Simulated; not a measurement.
I need a single point from an input written key by key of CH5ClNNbO, SMILES [CH3][Nb](=[NH])([OH])[Cl]. Use the program through its Python package. Settings: PBE0, def2-SVP basis, multiplicity 1.

```xyz
10

C    -1.3202   -0.3399   -0.4686
Nb    0.6381    0.2500    0.2459
N     0.9982   -0.7259    1.8164
O     2.0921   -0.1752   -1.1819
Cl    0.7050    2.5955    0.7062
H    -1.2751   -1.0163   -1.3054
H    -1.9264   -0.7379    0.3547
H    -1.8477    0.6299   -0.8594
H     0.4323   -0.6086    2.7007
H     1.5868    0.0772   -2.0058
```

`deck_ch5clnnbo.py`
```python
# -*- coding: utf-8 -*-
import dft

DECK = '''
crystal:
  periodic: [false, false, false]
  atoms:
    - { symbol: C, position_ang: [-1.3202, -0.3399, -0.4686] }
    - { symbol: Nb, position_ang: [0.6381, 0.25, 0.2459] }
    - { symbol: 'N', position_ang: [0.9982, -0.7259, 1.8164] }
    - { symbol: O, position_ang: [2.0921, -0.1752, -1.1819] }
    - { symbol: Cl, position_ang: [0.705, 2.5955, 0.7062] }
    - { symbol: H, position_ang: [-1.2751, -1.0163, -1.3054] }
    - { symbol: H, position_ang: [-1.9264, -0.7379, 0.3547] }
    - { symbol: H, position_ang: [-1.8477, 0.6299, -0.8594] }
    - { symbol: H, position_ang: [0.4323, -0.6086, 2.7007] }
    - { symbol: H, position_ang: [1.5868, 0.0772, -2.0058] }
basis:
  gaussian: { orbitals: def2-SVP }
hamiltonian:
  xc: pbe0
'''


def main():
    session = dft.Session.from_yaml(DECK)
    report = session.plan(threads=1).execute().report

    print('reference energy %16.6f eV' % report['reference_energy_ev'])
    print('total energy     %16.6f eV' % report['free_energy_ev'])
    print('occupied orbitals outside the frozen core (up, down):', report['n_occupied'], ' frozen:', report['n_frozen'], ' virtual:', report['n_virtual'])
    symbols = ['C', 'Nb', 'N', 'O', 'Cl', 'H', 'H', 'H', 'H', 'H']


if __name__ == '__main__':
    main()
```

```console
$ python deck_ch5clnnbo.py
reference energy    -18713.950562 eV
total energy        -18713.950562 eV
occupied orbitals outside the frozen core (up, down): [28, 28]  frozen: 0  virtual: [88, 88]
```

Total energies depend on the basis set; only differences at equal settings carry meaning. The geometry is a force-field or estimated start, not a minimum of this method, and the basis set is short of its limit. def2 sets replace the cores of elements past krypton by effective core potentials. It ran for 4.8 s on 1 thread of Arm Neoverse V1, with other jobs on the host, peak memory 0.28 GiB.
